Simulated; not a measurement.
# Ru2Rh: what a guessed cell relaxes into

The task: take a trial cell of Ru2Rh to zero force and stress.

Program: an electronic-structure code. Level of theory: DFT PBE, scalar-relativistic, plane waves, PAW. These are calculated values, not measurements.

2 further runs of the same task are left out: 1 that didn't finish, 1 set aside as unsound or not needed.

### Step 1. The starting structure

It takes space group P4/mmm (No. 123, tetragonal). Conventional cell: a = 3.830 Å, b = 3.830 Å, c = 2.523 Å, α = 90.00°, β = 90.00°, γ = 90.00°. Ru (site symmetry mmm) is surrounded by 4 Rh at 2.29 Å and 2 Ru at 2.52 Å. Rh (site symmetry 4/mmm) is surrounded by 8 Ru at 2.29 Å and 2 Rh at 2.52 Å.

Structure file:

```
CELL_PARAMETERS angstrom
3.82972 0.00000 0.00000
0.00000 3.82972 0.00000
0.00000 0.00000 2.52285
ATOMIC_POSITIONS crystal
Ru 0.00000 0.50000 0.50000
Ru 0.50000 0.00000 0.50000
Rh 0.00000 0.00000 0.00000
```

The cell is invented: species swapped into a database cell of Hg2Rh (P4/mmm, No. 123), with Ru on the Hg sites. Lengths come from tabulated atomic sizes and are only a guess.

### Step 2. A first look at the guess

Input file input.yaml:

```yaml
crystal:
  lattice:
    - [3.82972168, 0.0, 0.0]
    - [0.0, 3.82972168, 0.0]
    - [0.0, 0.0, 2.52285321]
  atoms:
    - { symbol: Ru, position: [0.0, 0.5, 0.5] }
    - { symbol: Ru, position: [0.5, 0.0, 0.5] }
    - { symbol: Rh, position: [0.0, 0.0, 0.0] }
basis:
  ecutwfc: 420
kpoints:
  mp_grid: { grid: [4, 4, 6] }
hamiltonian:
  xc: pbe
scf:
  occupations: { method: gaussian, width: 0.1 }
  lower_state_search: "off"
output:
  forces: true
  stress: true
  eigenvalues: true
```

On the command line:

```console
$ dft run input.yaml --threads 1 --pin off --max-ram 2560MiB --backend cpu --events-out ev --progress --plain --runs-dir out
```

The log of the run (excerpt; [...] marks lines left out):

```text
[...]
SCF converged after 7 iterations
Free energy (F): -18152.804518 eV
[...]
E sigma→0 (E₀):  -18152.795959 eV
Entropy (-TS):   -0.017118 eV (-5.706 meV/atom)
Fermi energy:    26.260145 eV
[...]
--- Forces (eV/Å), atoms counted from 1 ---
  atom   1  Ru    -0.00000000     0.00000000     0.00000000
  atom   2  Ru     0.00000000    -0.00000000     0.00000000
  atom   3  Rh     0.00000000    -0.00000000     0.00000000
[...]
--- Stress (GPa, compression-positive) ---
      133.212606       0.000000       0.000000
        0.000000     133.212606       0.000000
        0.000000       0.000000     137.946550
  P = ⅓ Tr σ = 134.7906 GPa (1347.906 kbar)
--- Band table (eV; the first three rows and the last of 24) ---
[...]
```

Wall time 3.5 s (1 thread of AMD EPYC (Zen 3), shared host); peak memory 0.33 GiB.

Read-out: pressure 134.8 GPa, largest force 0.00 eV/Å, gap on this mesh none (metal). A cheap, loose relaxation comes first.

### Step 3. Coarse relaxation

input.yaml: that of step 2 with these lines changed.

```diff
@@ -22 +22,6 @@
   eigenvalues: true
+relax:
+  adjacent_minimum: "off"
+  f_tol: 0.04
+  max_steps: 70
+  cell: { stress_tol: 0.4 }
```

On the command line:

```console
$ dft run input.yaml --threads 1 --pin off --max-ram 2560MiB --backend cpu --events-out ev --progress --plain --runs-dir out
```

The log of the run:

```text
Warning: RAYON_NUM_THREADS=1 ignored (pool sized by the plan → 1); use --threads N
Engine: dft, x86_64-unknown-linux-gnu
Pseudopotentials: kind: paw
Pseudopotential: Ru, paw, valence charge 16, recommended cutoff 420 eV (normal), Ru.paw
Pseudopotential: Rh, paw, valence charge 17, recommended cutoff 420 eV (normal), Rh.paw
Functional definition: PBE
  parameter kappa = 0.804
  parameter beta = 0.06672455060314922
  exchange = pbe_x(kappa = kappa, mu = beta*pi^2/3)
  correlation = pbe_c(beta = beta)
Crystal: 3 atoms, lattice volume = 37.002 Å³
Basis set: ecut = 420 eV, 729 PW (Γ), exchange–correlation on 54×54×36 points (8 copies of the dense FFT grid, shifted against one another)
Bands: 30, of which v1, the nominal top of the filled ones, is band 25 counted from 1 (24 counted from 0)
Symmetry: 16 space group operations
Space group: P4/mmm (ITA 123), of the structure as read, at distance tolerance 3.3e-5 Å
k-points: 24 of 96
Non-local potential: Ru, projectors of the file, l = 0: 3, l = 1: 2, l = 2: 2, l = 3: 1
Non-local potential: Rh, projectors of the file, l = 0: 3, l = 1: 2, l = 2: 2, l = 3: 1
PAW form: soft (Blöchl's): semilocal exchange-correlation on the pseudo side does not see the compensation charge
PAW one-centre angular grid: Ru, 590 points (default); XC on 64 Gauss nodes
PAW one-centre angular grid: Rh, 590 points (default); XC on 64 Gauss nodes
Initial density: superposition of atomic densities (neutral atoms: chi_scale 0, normalization atom), corrected by the library's trained network
Initial wavefunctions: pseudopotential atomic-orbital guess
Functional: x = pbe(κ = 0.804, μ = 0.2195149727645171), c = pbe(β = 0.06672455060314922)
SCF iter   1: F=—  HF=-18152.824081 eV  |F-HF|=—  |Δ(HF+E_count)|=         —  Δρ=1.17e-2  dr2=5.66e-2  ethr=1.77e-3  ⟨swp⟩=6.0  Hψ=2911  notcnv=0
preconditioner: auto → Kerker (q_TF=auto, 2.859 Å⁻¹)  [metal: Δε(μ)=0.039 eV  Ē_g=7.288 eV  σ=0.100 eV  W_gap=0.21  n_scr=10 (ndim 8)  ℏωp=30.5 eV  f_vac=0.004  D(μ)=3.45/eV (n_scr^D=38)]
SCF iter   2: F=—  HF=-18152.811060 eV  |F-HF|=—  |Δ(HF+E_count)|=   1.30e-2  Δρ=6.23e-3  dr2=2.07e-2  ethr=1.16e-4  ⟨swp⟩=1.2  Hψ=917  notcnv=0
SCF iter   3: F=—  HF=-18152.804821 eV  |F-HF|=—  |Δ(HF+E_count)|=   6.24e-3  Δρ=1.38e-3  dr2=1.05e-3  ethr=4.23e-5  ⟨swp⟩=2.1  Hψ=995  notcnv=0
SCF iter   4: F=—  HF=-18152.804484 eV  |F-HF|=—  |Δ(HF+E_count)|=   3.36e-4  Δρ=4.56e-4  dr2=7.65e-5  ethr=2.14e-6  ⟨swp⟩=2.0  Hψ=1172  notcnv=0
SCF iter   5: F=—  HF=-18152.804518 eV  |F-HF|=—  |Δ(HF+E_count)|=   3.34e-5  Δρ=1.56e-4  dr2=1.37e-5  ethr=1.56e-7  ⟨swp⟩=2.7  Hψ=1206  notcnv=0
SCF iter   6: F=—  HF=-18152.804518 eV  |F-HF|=—  |Δ(HF+E_count)|=   2.12e-7  Δρ=5.96e-5  dr2=1.02e-6  ethr=2.79e-8  ⟨swp⟩=2.0  Hψ=876  notcnv=0
SCF iter   7: F=-18152.804518 eV  HF=-18152.804518 eV  |F-HF|=1.07e-9  |Δ(HF+E_count)|=   1.76e-7  Δρ=1.44e-5  dr2=6.52e-8  ethr=2.04e-10  ⟨swp⟩=6.9  Hψ=3502  notcnv=0
SCF 1 converged in 7 iterations: F = -18152.804518 eV  dr2 = 6.52e-8
relax step   1: F+E_penalty+E_count = -18152.80451775 eV  Δ(F+E_penalty+E_count) = +0.000e0 eV  max|allowed force component| = 1.746e-28 eV/Å  Δτ_max = 0.0000 Å  P = +134.791 GPa  Ω = 37.002 Å³  (7 SCF iters, dr2 threshold 1.00e-7 eV, accepted)
Crystal: 3 atoms, lattice volume = 42.597 Å³
Basis set: ecut = 420 eV, 825 PW (Γ), exchange–correlation on 54×54×36 points (8 copies of the dense FFT grid, shifted against one another)
Initial density: handed on by an earlier stage of this run
Initial wavefunctions: those handed on with the density
iter 1 solved again at ethr=1.08e-4 eV; its pass at ethr=3.10e-3 eV (dr2=5.31e-2 eV) is discarded
SCF iter   1: F=—  HF=-18155.921943 eV  |F-HF|=—  |Δ(HF+E_count)|=         —  Δρ=1.13e-2  dr2=5.30e-2  ethr=1.08e-4  ⟨swp⟩=1.1  Hψ=3992  notcnv=0
preconditioner: auto → LDOS  [metal: Δε(μ)=0.047 eV  Ē_g=6.136 eV  σ=0.100 eV  W_gap=0.26  n_scr=10 (ndim 8)  ℏωp=28.4 eV  f_vac=0.010  D(μ)=4.76/eV (n_scr^D=66)  β→1.0]
SCF iter   2: F=—  HF=-18155.922437 eV  |F-HF|=—  |Δ(HF+E_count)|=   4.94e-4  Δρ=3.21e-3  dr2=3.30e-3  ethr=1.08e-4  ⟨swp⟩=2.4  Hψ=1089  notcnv=0
preconditioner: auto → Kerker (q_TF=auto, 2.793 Å⁻¹)  [metal: Δε(μ)=0.016 eV  Ē_g=6.120 eV  σ=0.100 eV  W_gap=0.09  n_scr=10 (ndim 8)  ℏωp=28.4 eV  f_vac=0.008  D(μ)=4.72/eV (n_scr^D=66)  β→0.5]
SCF iter   3: F=—  HF=-18155.922112 eV  |F-HF|=—  |Δ(HF+E_count)|=   3.26e-4  Δρ=1.85e-3  dr2=1.72e-3  ethr=6.74e-6  ⟨swp⟩=2.0  Hψ=1015  notcnv=0
SCF iter   4: F=—  HF=-18155.921967 eV  |F-HF|=—  |Δ(HF+E_count)|=   1.44e-4  Δρ=4.66e-4  dr2=4.18e-5  ethr=3.52e-6  ⟨swp⟩=1.0  Hψ=720  notcnv=0
SCF iter   5: F=—  HF=-18155.921960 eV  |F-HF|=—  |Δ(HF+E_count)|=   7.81e-6  Δρ=1.07e-4  dr2=5.22e-6  ethr=8.53e-8  ⟨swp⟩=2.2  Hψ=1242  notcnv=0
SCF iter   6: F=—  HF=-18155.921961 eV  |F-HF|=—  |Δ(HF+E_count)|=   1.51e-6  Δρ=3.99e-5  dr2=1.02e-6  ethr=1.07e-8  ⟨swp⟩=2.0  Hψ=929  notcnv=0
SCF iter   7: F=-18155.921961 eV  HF=-18155.921961 eV  |F-HF|=3.51e-8  |Δ(HF+E_count)|=   1.29e-7  Δρ=1.10e-5  dr2=7.09e-8  ethr=6.12e-10  ⟨swp⟩=5.4  Hψ=2659  notcnv=0
SCF 2 converged in 7 iterations: F = -18155.921961 eV  dr2 = 7.09e-8
relax step   2: F+E_penalty+E_count = -18155.92196129 eV  Δ(F+E_penalty+E_count) = -3.117e0 eV  max|allowed force component| = 1.525e-29 eV/Å  Δτ_max = 0.0000 Å  P = +53.100 GPa  Ω = 42.597 Å³  energy of the carried Pulay correction = -5.472e-3 eV  (7 SCF iters, dr2 threshold 3.00e-7 eV, accepted)
Crystal: 3 atoms, lattice volume = 47.346 Å³
Basis set: ecut = 420 eV, 917 PW (Γ), exchange–correlation on 54×54×36 points (8 copies of the dense FFT grid, shifted against one another)
iter 1 solved again at ethr=2.14e-4 eV; its pass at ethr=3.10e-3 eV (dr2=1.05e-1 eV) is discarded
SCF iter   1: F=—  HF=-18156.928252 eV  |F-HF|=—  |Δ(HF+E_count)|=         —  Δρ=1.32e-2  dr2=1.06e-1  ethr=2.14e-4  ⟨swp⟩=1.2  Hψ=3907  notcnv=0
preconditioner: auto → LDOS  [metal: Δε(μ)=0.039 eV  Ē_g=5.396 eV  σ=0.100 eV  W_gap=0.21  n_scr=10 (ndim 8)  ℏωp=27.0 eV  f_vac=0.017  D(μ)=4.96/eV (n_scr^D=66)  β→1.0]
SCF iter   2: F=—  HF=-18156.920071 eV  |F-HF|=—  |Δ(HF+E_count)|=   8.18e-3  Δρ=5.76e-3  dr2=8.66e-3  ethr=2.14e-4  ⟨swp⟩=1.9  Hψ=900  notcnv=0
SCF iter   3: F=—  HF=-18156.919660 eV  |F-HF|=—  |Δ(HF+E_count)|=   4.11e-4  Δρ=3.12e-3  dr2=4.64e-3  ethr=1.77e-5  ⟨swp⟩=2.0  Hψ=1231  notcnv=0
SCF iter   4: F=—  HF=-18156.919053 eV  |F-HF|=—  |Δ(HF+E_count)|=   6.07e-4  Δρ=1.33e-3  dr2=7.58e-4  ethr=9.46e-6  ⟨swp⟩=1.0  Hψ=728  notcnv=0
SCF iter   5: F=—  HF=-18156.918935 eV  |F-HF|=—  |Δ(HF+E_count)|=   1.18e-4  Δρ=2.99e-4  dr2=4.84e-5  ethr=1.55e-6  ⟨swp⟩=1.1  Hψ=731  notcnv=0
SCF iter   6: F=—  HF=-18156.918797 eV  |F-HF|=—  |Δ(HF+E_count)|=   1.38e-4  Δρ=3.12e-5  dr2=4.34e-7  ethr=9.89e-8  ⟨swp⟩=2.1  Hψ=893  notcnv=0
SCF iter   7: F=-18156.918797 eV  HF=-18156.918797 eV  |F-HF|=1.40e-8  |Δ(HF+E_count)|=   4.71e-9  Δρ=7.34e-6  dr2=2.08e-8  ethr=6.12e-10  ⟨swp⟩=5.4  Hψ=2860  notcnv=0
SCF 3 converged in 7 iterations: F = -18156.918797 eV  dr2 = 2.08e-8
relax step   3: F+E_penalty+E_count = -18156.91879714 eV  Δ(F+E_penalty+E_count) = -9.968e-1 eV  max|allowed force component| = 8.415e-30 eV/Å  Δτ_max = 0.0000 Å  P = +15.678 GPa  Ω = 47.346 Å³  energy of the carried Pulay correction = -9.529e-3 eV  (7 SCF iters, dr2 threshold 3.00e-7 eV, accepted)
[... 11 lines left out ...]
relax step   4: F+E_penalty+E_count = -18157.05123282 eV  Δ(F+E_penalty+E_count) = -1.324e-1 eV  max|allowed force component| = 3.155e-30 eV/Å  Δτ_max = 0.0000 Å  P = -4.855 GPa  Ω = 51.391 Å³  energy of the carried Pulay correction = -1.264e-2 eV  (6 SCF iters, dr2 threshold 3.00e-7 eV, accepted)
[... 10 lines left out ...]
relax step   5: F+E_penalty+E_count = -18157.06902280 eV  Δ(F+E_penalty+E_count) = -1.779e-2 eV  max|allowed force component| = 2.526e-28 eV/Å  Δτ_max = 0.0000 Å  P = -0.360 GPa  Ω = 50.390 Å³  energy of the carried Pulay correction = -1.189e-2 eV  (5 SCF iters, dr2 threshold 3.00e-7 eV, accepted)
[... 8 lines left out ...]
relax step   6: F+E_penalty+E_count = -18157.06919971 eV  Δ(F+E_penalty+E_count) = -1.769e-4 eV  max|allowed force component| = 1.262e-29 eV/Å  Δτ_max = 0.0000 Å  P = +0.005 GPa  Ω = 50.319 Å³  energy of the carried Pulay correction = -1.184e-2 eV  (4 SCF iters, dr2 threshold 3.00e-7 eV, accepted)
[... 12 lines left out ...]
relax step   7: F+E_penalty+E_count = -18157.13367160 eV  Δ(F+E_penalty+E_count) = -6.447e-2 eV  max|allowed force component| = 1.052e-29 eV/Å  Δτ_max = 0.0000 Å  P = +2.418 GPa  Ω = 50.319 Å³  stress off target by 3.10e0 GPa  SCF on the basis re-selected at this cell (its energy is not comparable with the rows above)  (7 SCF iters)
[... 11 lines left out ...]
relax step   8: F+E_penalty+E_count = -18157.14107350 eV  Δ(F+E_penalty+E_count) = -7.402e-3 eV  max|allowed force component| = 4.207e-30 eV/Å  Δτ_max = 0.0000 Å  P = +0.482 GPa  Ω = 50.862 Å³  energy of the carried Pulay correction = -2.939e-4 eV  (5 SCF iters, dr2 threshold 3.00e-7 eV, accepted)
[... 8 lines left out ...]
relax step   9: F+E_penalty+E_count = -18157.14140863 eV  Δ(F+E_penalty+E_count) = -3.351e-4 eV  max|allowed force component| = 0.000e0 eV/Å  Δτ_max = 0.0000 Å  P = +0.044 GPa  Ω = 50.996 Å³  energy of the carried Pulay correction = -3.713e-4 eV  (4 SCF iters, dr2 threshold 3.00e-7 eV, accepted)
iter 1 solved again at ethr=1.09e-7 eV; its pass at ethr=3.10e-3 eV (dr2=5.34e-5 eV) is discarded
SCF iter   1: F=—  HF=-18157.141618 eV  |F-HF|=—  |Δ(HF+E_count)|=         —  Δρ=2.02e-4  dr2=8.98e-7  ethr=1.09e-7  ⟨swp⟩=4.0  Hψ=4918  notcnv=0
preconditioner: auto → LDOS  [metal: Δε(μ)=0.013 eV  Ē_g=4.955 eV  σ=0.100 eV  W_gap=0.07  n_scr=10 (ndim 8)  ℏωp=26.0 eV  f_vac=0.023  D(μ)=4.89/eV (n_scr^D=66)  β→1.0]
SCF iter   2: F=—  HF=-18157.141780 eV  |F-HF|=—  |Δ(HF+E_count)|=   1.62e-4  Δρ=3.31e-5  dr2=2.23e-7  ethr=1.83e-9  ⟨swp⟩=2.5  Hψ=1274  notcnv=0
SCF iter   3: F=—  HF=-18157.141780 eV  |F-HF|=—  |Δ(HF+E_count)|=   1.53e-7  Δρ=1.51e-5  dr2=5.02e-8  ethr=4.55e-10  ⟨swp⟩=2.1  Hψ=1169  notcnv=0
SCF iter   4: F=—  HF=-18157.141780 eV  |F-HF|=—  |Δ(HF+E_count)|=   8.21e-8  Δρ=4.27e-6  dr2=3.62e-9  ethr=1.03e-10  ⟨swp⟩=1.9  Hψ=1072  notcnv=0
SCF iter   5: F=-18157.141780 eV  HF=-18157.141780 eV  |F-HF|=2.55e-11  |Δ(HF+E_count)|=   6.76e-9  Δρ=6.42e-7  dr2=1.24e-10  ethr=3.92e-12  ⟨swp⟩=4.6  Hψ=2565  notcnv=0
SCF 10 converged in 5 iterations: F = -18157.141780 eV  dr2 = 1.24e-10
relax step  10: F+E_penalty+E_count = -18157.14178022 eV  Δ(F+E_penalty+E_count) = -3.716e-4 eV  max|allowed force component| = 8.415e-30 eV/Å  Δτ_max = 0.0000 Å  P = +0.023 GPa  Ω = 50.996 Å³  stress off target by 3.51e-2 GPa  SCF on the basis re-selected at this cell (its energy is not comparable with the rows above)  (5 SCF iters)
basis re-selected at this cell: Δ(F+E_penalty+E_count) = -3.716e-4 eV, ΔP = -0.020 GPa vs the last step (what re-selecting the basis moved, of the pressure what is left beyond the Pulay correction that the steps carried, after the strain that the cell walked since its last selection, with what the two solves' SCF thresholds leave and, on support functions, any second-order correction that the steps lacked; it is no measure of the basis error at this ecutwfc). This SCF's stress stands 3.51e-2 GPa from its target on what of the cell is left free (relax.cell.stress_tol is 4.00e-1 GPa) and its largest allowed force component is 8.41e-30 eV/Å (relax.f_tol is 4.00e-2 eV/Å): within both
SCF converged after 5 iterations
Free energy (F): -18157.141780 eV
Harris-Foulkes:  -18157.141780 eV  (|F-HF|=2.55e-11)
Internal energy: -18157.117327 eV  (E = F + TS)
E sigma→0 (E₀):  -18157.129553 eV
Entropy (-TS):   -0.024454 eV (-8.151 meV/atom)
Fermi energy:    17.539995 eV
--- Per-component energies (eV) ---
  E_band       = -451.853669
  E_kinetic    = 1598.880957
  E_local      = -5612.163410  (includes V_loc(G=0)·N_el)
  E_nonlocal   = 1043.848589
  E_hartree    = 1992.918906
  E_xc         = -599.617631
  E_vxc        = -752.375836  (∫ρ·V_xc dr)
  E_paw        = -10509.364935  (= ΣΔE_a)
  E_vpaw       = -715.882596  (= ΣTr[D̂ρ^β])
  E_aug_tail   = 0.000515  (compensation charges beyond the density's cutoff)
  E_ewald      = -6071.620318
  E_smearing   = -0.024454  (= −TS)
  E_closure    = 0.000000  (closes the sum)
  Σ components = -18157.141780   (vs F -18157.141780, Δ=0.00e0)
--- Forces (eV/Å), atoms counted from 1 ---
  atom   1  Ru     0.00000000     0.00000000     0.00000000
  atom   2  Ru    -0.00000000     0.00000000     0.00000000
  atom   3  Rh     0.00000000     0.00000000     0.00000000
  max |Σ_I F_I| component: 1.26e-29 eV/Å
--- Stress (GPa, compression-positive) ---
        0.035095       0.000000       0.000000
        0.000000       0.035095       0.000000
        0.000000       0.000000      -0.001023
  P = ⅓ Tr σ = 0.0231 GPa (0.231 kbar)
--- Band table (eV; the first three rows and the last of 24) ---
  k-point 0: bands = ["-61.4998", "-55.0865", "-55.0706", "-29.4237", "-29.4237", "-29.2532", "-25.1744", "-25.1744", "-24.8762", "-24.8762", "-24.7793", "-24.7715", "10.2655", "11.5108", "12.0836", "12.2905", "14.2918", "14.3901", "14.3901", "15.0881", "15.9608", "17.7994", "18.0375", "18.0375", "18.0668", "18.6590", "19.4668", "19.4668", "19.5524", "19.5524"]
  k-point 1: bands = ["-61.4886", "-55.0712", "-55.0547", "-29.3999", "-29.3999", "-29.3622", "-25.1773", "-25.1773", "-24.9343", "-24.9220", "-24.8613", "-24.8613", "11.0511", "12.3066", "12.6431", "12.7409", "14.0521", "14.0521", "14.6298", "15.7101", "16.5062", "16.5616", "16.5616", "17.4560", "17.5759", "17.5759", "18.1259", "18.5202", "22.3555", "22.3555"]
  k-point 2: bands = ["-61.4659", "-55.0404", "-55.0226", "-29.5761", "-29.3518", "-29.3518", "-25.2370", "-25.2158", "-25.1837", "-25.1837", "-24.8313", "-24.8313", "12.8204", "13.5335", "13.5335", "13.6303", "13.9803", "14.0097", "14.7220", "14.7220", "15.3129", "16.1465", "16.1465", "16.4622", "17.2046", "18.2463", "18.2655", "18.4225", "25.1891", "25.3741"]
  k-point 23: bands = ["-61.4545", "-55.0156", "-55.0156", "-29.7280", "-29.3516", "-29.3516", "-25.3337", "-25.3337", "-25.1773", "-25.1021", "-24.8919", "-24.7609", "11.3902", "11.3902", "11.9633", "12.1612", "12.6535", "16.0900", "16.1539", "16.1539", "17.1422", "18.3599", "18.6282", "18.6282", "19.6200", "19.6200", "19.7451", "19.8024", "20.8872", "20.8872"]
--- Relaxed structure (8 steps of the walk, 8 accepted, 2 SCFs on fresh bases) ---
  F+E_penalty+E_count = -18157.14178022 eV   max|allowed force component| = 8.415e-30 eV/Å   (the final SCF, on the basis selected at the relaxed cell)
  cell:  # Å, volume = 50.9956 Å³
    - [4.375460349289605, -5.587178558658102e-33, 0.0]
    - [-5.587178558658102e-33, 4.375460349289605, 0.0]
    - [0.0, 0.0, 2.6637007016581844]
  atoms:
    - { symbol: Ru, position: [2.351822546827084e-33, 0.5, 0.49999999999999994] }
    - { symbol: Ru, position: [0.5, 6.785008579625266e-35, 0.49999999999999994] }
    - { symbol: Rh, position: [-1.0784394419756175e-33, 6.62601371665499e-35, 0.0] }
```

It took 31 s on 1 thread of AMD EPYC (Zen 3), shared host; peak memory 0.37 GiB.

Step by step:

```
step  energy from step 1 (eV/cell)  largest force component (eV/Å)  pressure (GPa)  volume (Å³)
   1                        0.0000                          0.0000          134.79        37.00
   2                       -3.1174                          0.0000           53.10        42.60
   3                       -4.1143                          0.0000           15.68        47.35
   4                       -4.2467                          0.0000           -4.85        51.39
   5                       -4.2645                          0.0000           -0.36        50.39
   6                       -4.2647                          0.0000            0.00        50.32
   7                       -4.3292                          0.0000            2.42        50.32
   8                       -4.3366                          0.0000            0.48        50.86
   9                       -4.3369                          0.0000            0.04        51.00
  10                       -4.3373                          0.0000            0.02        51.00
```

Step 1 is the start. Steps 7, 10 each repeat the geometry before them on a plane-wave basis chosen anew, so the energy can jump there without any move.

|  | before | after | change |
| --- | --- | --- | --- |
| a (Å) | 3.830 | 4.375 | +14.3 % |
| b (Å) | 3.830 | 4.375 | +14.3 % |
| c (Å) | 2.523 | 2.664 | +5.6 % |
| volume (Å³/atom) | 12.33 | 17.00 | +37.8 % |
| shortest distance (Å) | 2.293 | 2.561 | +11.7 % |
| space group (0.01 Å) | P4/mmm | P4/mmm | same |

The run keeps the 16 symmetry operations of the start, so it could not have lowered the symmetry.

### Step 4. Spin check on a coarse mesh

Input file input.yaml:

```yaml
crystal:
  lattice:
    - [4.3754603493, 0.0, 0.0]
    - [0.0, 4.3754603493, 0.0]
    - [0.0, 0.0, 2.6637007017]
  atoms:
    - { symbol: Ru, position: [0.0, 0.5, 0.5], spin: 1.0 }
    - { symbol: Ru, position: [0.5, 0.0, 0.5], spin: 1.0 }
    - { symbol: Rh, position: [0.0, 0.0, 0.0], spin: 1.0 }
basis:
  ecutwfc: 420
kpoints:
  mp_grid: { grid: [4, 4, 6] }
hamiltonian:
  xc: pbe
scf:
  occupations: { method: gaussian, width: 0.1 }
  lower_state_search: "off"
output:
  forces: true
  stress: true
  eigenvalues: true
  populations: true
magnetization:
  spin_polarized: true
```

On the command line:

```console
$ dft run input.yaml --threads 1 --pin off --max-ram 2560MiB --backend cpu --events-out ev --progress --plain --runs-dir out
```

The log of the run (excerpt; [...] marks lines left out):

```text
[...]
SCF converged after 23 iterations
Magnetization: 0.0000 μB (24.5000 up, 24.5000 down)
Absolute magnetization: 0.0000 μB (∫|ρ↑−ρ↓|, with the PAW one-centre terms)
Spin contamination: 0.0000 ħ² per cell (⟨S²⟩ above its minimum at these occupations)
Per-site moments (μB) at R_I (Å): [(1.3152993646378875e-5, 1.0565145871368786), (1.3152993646310732e-5, 1.0565145871368786), (-6.928761769587815e-7, 1.0565145871368786)]
Free energy (F): -18157.141780 eV
[...]
E sigma→0 (E₀):  -18157.129553 eV
Entropy (-TS):   -0.024454 eV (-8.151 meV/atom)
Fermi energy:    17.539995 eV
[...]
--- Forces (eV/Å), atoms counted from 1 ---
  atom   1  Ru     0.00000000     0.00000000     0.00000000
  atom   2  Ru     0.00000000    -0.00000000     0.00000000
  atom   3  Rh    -0.00000000    -0.00000000     0.00000000
[...]
--- Stress (GPa, compression-positive) ---
        0.035080       0.000000       0.000000
        0.000000       0.035080       0.000000
        0.000000       0.000000      -0.001030
  P = ⅓ Tr σ = 0.0230 GPa (0.230 kbar)
--- Band table (eV; the first three rows and the last of 48) ---
[...]
--- Löwdin populations: 3 sites ---
  site symbol       q [e]    m [muB]
     0     Ru     15.9237     0.0000
     1     Ru     15.9237     0.0000
     2     Rh     16.9144    -0.0000
  spilling = 0.004860 (of n_electrons = 49.000000)
```

It took 19 s on 1 thread of AMD EPYC (Zen 3), shared host; peak memory 0.37 GiB.

Site by site:

| atom | Löwdin electrons |
| --- | --- |
| Ru1 | 15.92 |
| Ru2 | 15.92 |
| Rh3 | 16.91 |

The Löwdin counts miss 0.24 of the 49 electrons, which the atomic orbitals do not span, so they are no charges.

The same cell is solved with trial moments on Rh and Ru. The largest site moment that stays is 0.00 μB and the cell's total 0.00 μB. The workflow keeps spin only above 0.25 μB on a site, so the next run goes without spin.

[end of part 1 of 2]
